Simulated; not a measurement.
# PBE0/cc-pVDZ run of C2H6Se (dimethylselenide)

Aim: the electronic atomisation energy of C2H6Se (dimethylselenide) at PBE0/cc-pVDZ, from 4 runs. 

The calculation is run with an electronic-structure code.

## (1) The structure to begin with

The species is C2H6Se (9 atoms), typed as a singlet with charge 0. As SMILES, `C[Se]C`. Geometry: relaxed at PBE0-D4/def2-TZVP.

Bond lengths: C1–Se2 1.940 Å, Se2–C3 1.940 Å, C1–H4 1.090 Å, C1–H5 1.089 Å, C1–H6 1.090 Å, C3–H7 1.090 Å, C3–H8 1.090 Å, C3–H9 1.089 Å. Some angles: C1–Se2–C3 96.9°, Se2–C1–H4 110.4°, Se2–C1–H5 107.0°, Se2–C1–H6 110.4°, Se2–C3–H7 110.4°, Se2–C3–H8 110.4°, Se2–C3–H9 107.0°, H4–C1–H5 109.3°, H4–C1–H6 110.4°, H5–C1–H6 109.3°.

## (2) A single-point energy at PBE0/cc-pVDZ

The input, molecule.yaml:

```yaml
crystal:
  periodic: [false, false, false]
  atoms:
    - {symbol: C, position_ang: [-0.594400, 0.668400, -1.138000]}
    - {symbol: Se, position_ang: [1.137100, 0.569700, -0.268200]}
    - {symbol: C, position_ang: [0.625700, -0.672800, 1.131400]}
    - {symbol: H, position_ang: [-0.892600, -0.313800, -1.503200]}
    - {symbol: H, position_ang: [-0.489400, 1.349300, -1.982000]}
    - {symbol: H, position_ang: [-1.343000, 1.060700, -0.450400]}
    - {symbol: H, position_ang: [-0.158200, -0.242200, 1.753800]}
    - {symbol: H, position_ang: [0.291600, -1.615500, 0.699100]}
    - {symbol: H, position_ang: [1.511500, -0.850200, 1.740300]}
basis:
  gaussian:
    orbitals: cc-pVDZ
hamiltonian:
  xc: {name: PBE0}
accuracy: high
output: {orbitals: {seedname: orbitals}}
```

Run with:

```
$ dft run molecule.yaml --threads 1 --pin off --max-ram 3480MiB --events-out events.jsonl --progress --plain --runs-dir runs
```

The program printed:

```text
Warning: RAYON_NUM_THREADS=1 ignored (pool sized by the plan → 1); use --threads N
Functional definition: PBE0
  name "PBE0"
  parameter a = 0.25
  parameter kappa = 0.804
  parameter beta = 0.06672455060314922
  exchange = (1 - a)*pbe_x(kappa = kappa, mu = beta*pi^2/3) + a*exact_x
  correlation = pbe_c(beta = beta)
1988 factors; integrals over basis functions are off by at most 4.8e-9 eV
mean field evaluation 1: about -67504.7658 eV, gradient 4.7e1 eV
mean field evaluation 2: about -67501.9697 eV, gradient 5.5e1 eV
mean field evaluation 4: about -67510.1038 eV, gradient 7.9e-1 eV
mean field evaluation 8: about -67510.2916 eV, gradient 6.4e-2 eV
mean field evaluation 16: about -67510.2916 eV, gradient 1.6e-6 eV
mean field -67510.29159548 eV, -2480.9574560148 hartree, gradient 9.4e-8 eV, S^2 0.000000; 0 other end points of the search recorded, 0 dependent functions left out
reference -67510.29159760 eV, -2480.9574560925 hartree; 26, 26 occupied and 59, 59 virtual orbitals, 1988 factors
Total energy: -67510.29159760 eV, -2480.9574560925 hartree
```

Wall time 4.5 s (1 thread of Intel Xeon 6975P-C (Granite Rapids), shared host); peak memory 0.31 GiB.

## (3) The C atom, same level

The input, job.yaml:

```yaml
crystal:
  periodic: [false, false, false]
  atoms:
    - {symbol: C, position_ang: [0.000000, 0.000000, 0.000000]}
basis:
  gaussian:
    orbitals: cc-pVDZ
magnetization:
  spin_polarized: true
  initial_magnetization: 2
accuracy: high
hamiltonian:
  xc: pbe0
```

Run the same way, it converges to -37.79901 Eh (log not shown).

## (4) The H atom at the same level

The input, in.yaml:

```yaml
crystal:
  periodic: [false, false, false]
  atoms:
    - {symbol: H, position_ang: [0.000000, 0.000000, 0.000000]}
basis:
  gaussian: {orbitals: cc-pVDZ}
magnetization: {spin_polarized: true, initial_magnetization: 1}
hamiltonian: {xc: pbe0}
accuracy: high
```

Run the same way, it converges to -0.50029 Eh (log not shown).

## (5) The Se atom

The input, molecule.yaml:

```yaml
crystal:
  periodic: [false, false, false]
  atoms:
    - {symbol: Se, position_ang: [0.000000, 0.000000, 0.000000]}
basis:
  gaussian: {orbitals: cc-pVDZ}
magnetization: {spin_polarized: true, initial_magnetization: 2}
hamiltonian: {xc: {name: PBE0}}
accuracy: high
```

Run the same way, it converges to -2401.17759 Eh (log not shown).

## (6) Results

At PBE0/cc-pVDZ:

| quantity | value |
| --- | --- |
| molecule: total energy | -2480.95746 Eh |
| molecule: HOMO energy | -5.86 eV |
| molecule: LUMO energy | 0.87 eV |
| molecule: HOMO–LUMO gap | 6.73 eV |
| C atom: total energy | -37.79901 Eh |
| C atom: ⟨S²⟩ | 2.003 |
| H atom: total energy | -0.50029 Eh |
| H atom: ⟨S²⟩ | 0.750 |
| Se atom: total energy | -2401.17759 Eh |
| Se atom: ⟨S²⟩ | 2.002 |
| electronic atomisation energy | 32.112 eV |

In words: Taking the molecule apart into free atoms costs 32.11 eV (3098 kJ/mol), before zero-point energy and without spin-orbit coupling.
